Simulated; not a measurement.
# CdIn: the cost of one run

Computed with an electronic-structure code (DFT PBE, scalar-relativistic, plane waves, PAW, unless a step's input says otherwise).

1 further run of the same task is left out (set aside as unsound or not needed).

## 1. The structure to begin with

Symmetry: P-6m2, No. 187, hexagonal system. Conventional cell: a = 3.140 Å, b = 3.140 Å, c = 5.772 Å, α = 90.00°, β = 90.00°, γ = 120.00°. Cd (site symmetry -6m2) is surrounded by 6 Cd at 3.14 Å and 6 In at 3.41 Å. In (site symmetry -6m2) is surrounded by 6 In at 3.14 Å and 6 Cd at 3.41 Å.

Coordinates:

```
CELL_PARAMETERS angstrom
3.14011 0.00000 0.00000
-1.57006 2.71942 0.00000
0.00000 0.00000 5.77185
ATOMIC_POSITIONS crystal
Cd 0.00000 0.00000 0.50000
In 0.66667 0.33333 0.00000
```

The structure comes from the Materials Project (structure only).

## 6. The grid

The energy is mapped over volume and the cell's shape.

The axes are (1) volume per atom: 5 values from 22.65 to 28.83 Å³; (2) c/a of the conventional cell: 5 values from 1.368 to 1.968.

Nothing else is relaxed (symmetry fixes all fractional coordinates). Energies count from the relaxed crystal. Points are written as (first, second).

(The set-up runs are not shown.)

## 7. The run at (22.65 Å³, 1.968)

File input.yaml:

```yaml
crystal:
  lattice:
    - [2.9842905284, 0.0, 0.0]
    - [-1.4921452642, 2.5844714099, 0.0]
    - [0.0, 0.0, 5.8730837599]
  atoms:
    - { symbol: Cd, position: [0.0, 0.0, 0.5] }
    - { symbol: In, position: [0.6666666667, 0.3333333333, 0.0] }
basis:
  ecutwfc: 420
kpoints:
  mp_grid: { grid: [18, 18, 10] }
hamiltonian:
  xc: pbe
  pseudopotentials: { kind: paw }
scf:
  occupations: { method: gaussian, width: 0.15 }
output:
  forces: true
  stress: true
  eigenvalues: true
```

The run is started by

```
dft run input.yaml --threads 1 --pin off --max-ram 2048MiB --backend cpu --events-out ev --progress --plain --runs-dir out
```

**Question.** How long does this run take on 1 thread of Arm Neoverse N1, shared host, and how much memory does it need?

About 29 s, with a peak of 0.47 GiB.
